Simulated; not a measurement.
## CH₄BBrSSi, SMILES Br[SiH]1CBS1: vertical energies of changing the electron count, step by step

With the DFT code, driven from Python.

The cells in order, each with its output:

```python
import dft as az


def total_energy(molecule, charge=0, unpaired=0):
    calc = molecule.calculation().basis(gaussian='def2-SVPD').functional('hf').accuracy('medium')
    if charge:
        calc = calc.charge(charge)
    if unpaired:
        calc = calc.spin('collinear', total=unpaired)
    report = calc.run().report
    if report['published_state_doubts']:
        print('  doubts:', report['published_state_doubts'])
    return report['free_energy_ev']
```

```python
molecule = (
    az.Crystal.molecule()
    .atom('Br', (0.0006, 2.7951, 0.4293))
    .atom('Si', (0.73, 0.8809, -0.3894))
    .atom('C', (0.1129, -0.5413, 0.5714))
    .atom('B', (-0.9838, -1.1065, -0.345))
    .atom('S', (-0.5756, 0.0594, -1.8135))
    .atom('H', (2.1505, 0.835, -0.777))
    .atom('H', (0.9746, -1.2997, 0.6964))
    .atom('H', (-0.197, -0.2031, 1.5693))
    .atom('H', (-2.1237, -1.4662, 0.0413))
)
```

```python
parent = total_energy(molecule, 0, 0)
cation = total_energy(molecule, 1, 1)
print(f'E(N)   = {parent:.5f} eV')
print(f'E(N-1) = {cation:.5f} eV  (1 unpaired)')
print(f'vertical ionisation energy {cation - parent:.3f} eV')
anion = total_energy(molecule, -1, 1)
print(f'E(N+1) = {anion:.5f} eV  (1 unpaired)')
print(f'vertical electron affinity {parent - anion:.3f} eV' + ('' if anion < parent else ' (unbound in this basis)'))
print(f'fundamental gap IP - EA = {cation + anion - 2 * parent:.3f} eV')
```

    E(N)   = -90430.26973 eV
    E(N-1) = -90421.54373 eV  (1 unpaired)
    vertical ionisation energy 8.726 eV
    E(N+1) = -90429.93458 eV  (1 unpaired)
    vertical electron affinity -0.335 eV (unbound in this basis)
    fundamental gap IP - EA = 9.061 eV

At this unrelaxed geometry removing an electron costs 8.73 eV and an added one is unbound in this basis (by 0.34 eV).

Reading the output:
- These settings explore the input space; basis and method may be short of convergence.
- The geometry is a force-field or estimated start, not a minimum of this method, and the basis set is short of its limit. All parts are taken at fixed geometry, without zero-point energy. At an unrelaxed start these energies can be a whole eV from those at the minimum, and a small affinity can change sign.
- Hartree-Fock leaves correlation out, so bond, atomisation and ionisation energies come out well too low.
- A negative electron affinity means that the anion is unbound here; its size hangs on the basis and tends to about zero as the basis grows, and so does its part in any gap built on it.
- Finished in 86 s on 1 thread of Arm Neoverse V1 (shared host), peak memory 0.7 GiB.
